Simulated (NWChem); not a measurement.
# GaSiH4SClO (SMILES S[SiH](Cl)[O][GaH2]): levels of theory compared

Wanted: a comparison of 4 runs (HF/STO-3G, HF/3-21G, B3LYP/6-31G*) of GaSiH4SClO. 

The calculation is run with NWChem 7.3.0.

## (1) The molecule

GaSiH4SClO: 9 atoms, total charge 0, spin state singlet. As SMILES, `S[SiH](Cl)[O][GaH2]`. The shape is that of a PBE0-D4/def2-TZVP optimisation. This is one conformer, not always the lowest.

Bond lengths: S1–Si2 2.131 Å, Si2–Cl3 2.057 Å, Si2–O4 1.609 Å, O4–Ga5 1.803 Å, S1–H6 1.345 Å, Si2–H7 1.475 Å, Ga5–H8 1.555 Å, Ga5–H9 1.555 Å. Some angles: S1–Si2–Cl3 103.8°, S1–Si2–O4 112.7°, Cl3–Si2–O4 111.3°, Si2–O4–Ga5 135.0°, S1–Si2–H7 111.7°, Cl3–Si2–H7 108.2°, O4–Si2–H7 109.0°, Si2–S1–H6 92.8°, O4–Ga5–H8 116.5°, O4–Ga5–H9 112.1°.

## (2) Energy and forces at HF/STO-3G (run 1)

Contents of clgah4ossi.xyz:

```xyz
9
ClGaH4OSSi
S     -1.031300     1.992600     0.695400
Si     0.678100     0.720200     0.652100
Cl     1.884800     1.569300    -0.780500
O      0.310100    -0.801500     0.280900
Ga    -0.386600    -1.630500    -1.161300
H     -1.599900     1.305300     1.702700
H      1.405000     0.739200     1.935400
H     -0.533000    -0.774900    -2.451500
H     -0.727200    -3.119700    -0.873200
```

Contents of clgah4ossi.nw:

```
start clgah4ossi
title "ClGaH4OSSi"
memory total 2200 mb

geometry noautosym nocenter noautoz
load clgah4ossi.xyz
end

basis spherical bse
* library STO-3G
end

scf
thresh 1e-08
maxiter 80
noprint "final vectors analysis"
end

task scf gradient
```

The run is started by

```
$ nwchem clgah4ossi.nw > clgah4ossi.out
```

The log of the run:

```text
[...]
  functions       =    54
[...]
  wavefunction    = RHF
[...]
         Total SCF energy =  -3110.528280019779
      One-electron energy =  -5531.952165647743
      Two-electron energy =   1829.542720324676
 Nuclear repulsion energy =    591.881165303288
        Time for solution =     11.1s
[...]
                         RHF ENERGY GRADIENTS
    atom               coordinates                        gradient
                 x          y          z           x          y          z
   1 S      -1.948874   3.765468   1.314115   -0.000537   0.013721  -0.010553
   2 Si      1.281423   1.360981   1.232290    0.007549  -0.012395  -0.036827
   3 Cl      3.561756   2.965547  -1.474931   -0.015856  -0.005877   0.014416
   4 O       0.586004  -1.514615   0.530824    0.039151   0.057295   0.077649
   5 Ga     -0.730568  -3.081198  -2.194539   -0.015848  -0.017345  -0.030002
   6 H      -3.023373   2.466659   3.217636   -0.003133  -0.007340   0.007804
   7 H       2.655065   1.396885   3.657376    0.010725   0.000671   0.023240
   8 H      -1.007224  -1.464349  -4.632663   -0.006949   0.030188  -0.052566
   9 H      -1.374209  -5.895378  -1.650109   -0.015102  -0.058918   0.006838
[...]
```

Run time: 16 s. Hardware: 1 thread of Intel Xeon Platinum 8488C (Sapphire Rapids), shared host; peak memory 0.1 GiB.

## (3) Energy and forces at HF/3-21G (run 2)

Contents of run.py:

```python
from ase import Atoms
from ase.calculators.nwchem import NWChem

molecule = Atoms(['S', 'Si', 'Cl', 'O', 'Ga', 'H', 'H', 'H', 'H'], positions=[
    [-1.031300, 1.992600, 0.695400],
    [0.678100, 0.720200, 0.652100],
    [1.884800, 1.569300, -0.780500],
    [0.310100, -0.801500, 0.280900],
    [-0.386600, -1.630500, -1.161300],
    [-1.599900, 1.305300, 1.702700],
    [1.405000, 0.739200, 1.935400],
    [-0.533000, -0.774900, -2.451500],
    [-0.727200, -3.119700, -0.873200],
])

calc = NWChem(
    label='a',
    theory='scf',
    memory='2200 mb',
    basis='3-21G',
    basispar='spherical bse',
    scf={'nopen': '0', 'rhf': None, 'thresh': '1e-08', 'maxiter': '80'},
)
molecule.calc = calc

forces = molecule.get_forces()
e = molecule.get_potential_energy()
print(f"E = {e:.6f} eV")
print("forces (eV/A):")
for s, f in zip(molecule.symbols, forces):
    print(f"{s:2s} {f[0]:10.5f} {f[1]:10.5f} {f[2]:10.5f}")
print("dipole (e A):", molecule.get_dipole_moment().round(4))
```

The run is started by

```
$ export ASE_NWCHEM_COMMAND="nwchem PREFIX.nwi > PREFIX.nwo"
$ python run.py
```

The log of the run:

```text
E = -85198.946743 eV
forces (eV/A):
S    -1.12347    0.65913    0.10341
Si    0.83715   -0.69075    2.21552
Cl    1.38423    0.86888   -1.55356
O    -1.02978   -1.24853   -1.96211
Ga    0.63784    0.21397    1.39549
H    -0.47252    0.17273    0.20975
H    -0.07215    0.14357   -0.15478
H    -0.05034    0.02818   -0.10670
H    -0.11092   -0.14712   -0.14712
dipole (e A): [-0.3163 -0.6819  0.1584]
```

The calculator wrote a.nwi:

```
title "a"

permanent_dir a

scratch_dir a

start a

geometry units angstrom nocenter noautosym noautoz
  S  -1.0313000000000001e+00 1.9925999999999999e+00 6.9540000000000002e-01
  Si 6.7810000000000004e-01 7.2019999999999995e-01 6.5210000000000001e-01
  Cl 1.8848000000000000e+00 1.5692999999999999e+00 -7.8049999999999997e-01
  O  3.1009999999999999e-01 -8.0149999999999999e-01 2.8089999999999998e-01
  Ga -3.8660000000000000e-01 -1.6305000000000001e+00 -1.1613000000000000e+00
  H  -1.5999000000000001e+00 1.3052999999999999e+00 1.7027000000000001e+00
  H  1.4050000000000000e+00 7.3919999999999997e-01 1.9354000000000000e+00
  H  -5.3300000000000003e-01 -7.7490000000000003e-01 -2.4514999999999998e+00
  H  -7.2719999999999996e-01 -3.1196999999999999e+00 -8.7319999999999998e-01
end

memory 2200 mb

basis spherical bse noprint
   * library 3-21G
end

scf
  nopen 0
  rhf
  thresh 1e-08
  maxiter 80
end

task scf gradient
```

a.nwo:

```text
Northwest Computational Chemistry Package (NWChem) 7.3.0
             --------------------------------------------------------

           Job information
           ---------------

    nwchem branch   = 7.3.0
    use scalapack   = T
    input           = a.nwi
    prefix          = a.
    data base       = a/a.db
    status          = startup
    nproc           =        1

           Memory information
           ------------------

[... 5 lines left out ...]
    hardfail = no
[... 129 lines left out ...]
 Total energy =   -3131.563359
[... 8 lines left out ...]
         Quadratically convergent ROHF
[... 15 lines left out ...]
       Final RHF  results
[... 4 lines left out ...]
      Two-electron energy =   1816.643151628892
[... 64 lines left out ...]
                       ROHF Final Molecular Orbital Analysis
[... 328 lines left out ...]
                 ----------------------------------------
                 |  Time  |  1-e(secs)   |  2-e(secs)   |
                 ----------------------------------------
                 |  CPU   |       0.01   |       4.55   |
                 ----------------------------------------
                 |  WALL  |       0.01   |       4.55   |
                 ----------------------------------------

 Task  times  cpu:       12.3s     wall:       12.3s
 Total times  cpu:       12.3s     wall:       12.3s
```

Run time: 14 s. Hardware: 1 thread of Intel Xeon Platinum 8488C (Sapphire Rapids), shared host; peak memory 0.1 GiB.

Run 3 isn't shown in full; the table further down has it.

## (4) Energy and gradient at B3LYP/6-31G(d) (spherical functions) (run 4)

Contents of test.nw:

```
start test
title "ClGaH4OSSi"
memory total 2200 mb

geometry units bohr noautosym nocenter noautoz
S  -1.94887455  3.76546828  1.31411555
Si  1.28142329  1.36098075  1.23229041
Cl  3.56175580  2.96554721 -1.47493124
O   0.58600407 -1.51461549  0.53082407
Ga -0.73056812 -3.08119845 -2.19453895
H  -3.02337283  2.46665951  3.21763667
H   2.65506521  1.39688555  3.65737594
H  -1.00722402 -1.46434877 -4.63266359
H  -1.37420884 -5.89537859 -1.65010885
end

basis spherical bse
* library 6-31G*
end

dft
xc b3lyp
grid fine
convergence energy 1e-08
iterations 100
mulliken
end

task dft gradient
```

The run is started by

```
$ nwchem test.nw > test.out
```

The log of the run:

```text
[...]
          Wavefunction type:  closed shell.
          No. of atoms     :     9
          No. of electrons :    90
[...]
          Charge           :     0
          Spin multiplicity:     1
[...]
          AO basis - number of functions:   108
[...]
              XC Information
              --------------
                         B3LYP Method XC Potential
                     Hartree-Fock (Exact) Exchange  0.200
                        Slater Exchange Functional  0.800 local
                    Becke 1988 Exchange Functional  0.720 non-local
              Lee-Yang-Parr Correlation Functional  0.810
                  VWN I RPA Correlation Functional  0.190 local
[...]
 d= 0,ls=0.0,diis     1  -3150.1468433441 -3.74D+03  1.64D-02  9.22D-01     6.0
[...]
 d= 0,ls=0.0,diis    10  -3150.2612225913 -4.69D-09  3.63D-07  3.58D-09    42.0
         Total DFT energy =    -3150.261222591313
      One electron energy =    -5556.506913543321
           Coulomb energy =     1974.584621806123
    Exchange-Corr. energy =     -160.220053165918
 Nuclear repulsion energy =      591.881122311804
[...]
  wavefunction    = closed shell
[...]
```

Wall time 77 s (1 thread of Intel Xeon Platinum 8488C (Sapphire Rapids), shared host); peak memory 0.14 GiB.

## (5) All runs side by side

```
run                               level  Cartesian functions  iteration cap   energy (Eh)  dipole moment (D)  largest force (eV/Å)  wall time
  1                           HF/STO-3G                   no             80  -3110.528280               3.21                 5.355       16 s
  2                            HF/3-21G                   no             80  -3131.003568               3.69                 2.543       14 s
  3  B3LYP/6-31G* (Cartesian functions)                  yes            100  -3150.275768                  –                 0.586       83 s
  4  B3LYP/6-31G* (spherical functions)                   no            100  -3150.261223               2.75                 0.613       77 s
```

## (6) Results

| quantity | value |
| --- | --- |
| run 4: total energy | -3150.26122 Eh |
| run 4: dipole moment | 2.75 D |
| run 4: HOMO energy | -7.37 eV |
| run 4: LUMO energy | -2.00 eV |
| run 4: HOMO–LUMO gap | 5.37 eV |
| run 4: largest force on an atom | 0.613 eV/Å |

**Reading.** Over runs 1, 2, 4 the dipole moment (its size) runs from 2.75 D (B3LYP/6-31G*) to 3.69 D (HF/3-21G). The two ends differ in method and basis. In run 1 the basis is minimal, so the values are rough. All runs together took 3.2 min, the longest 83 s.
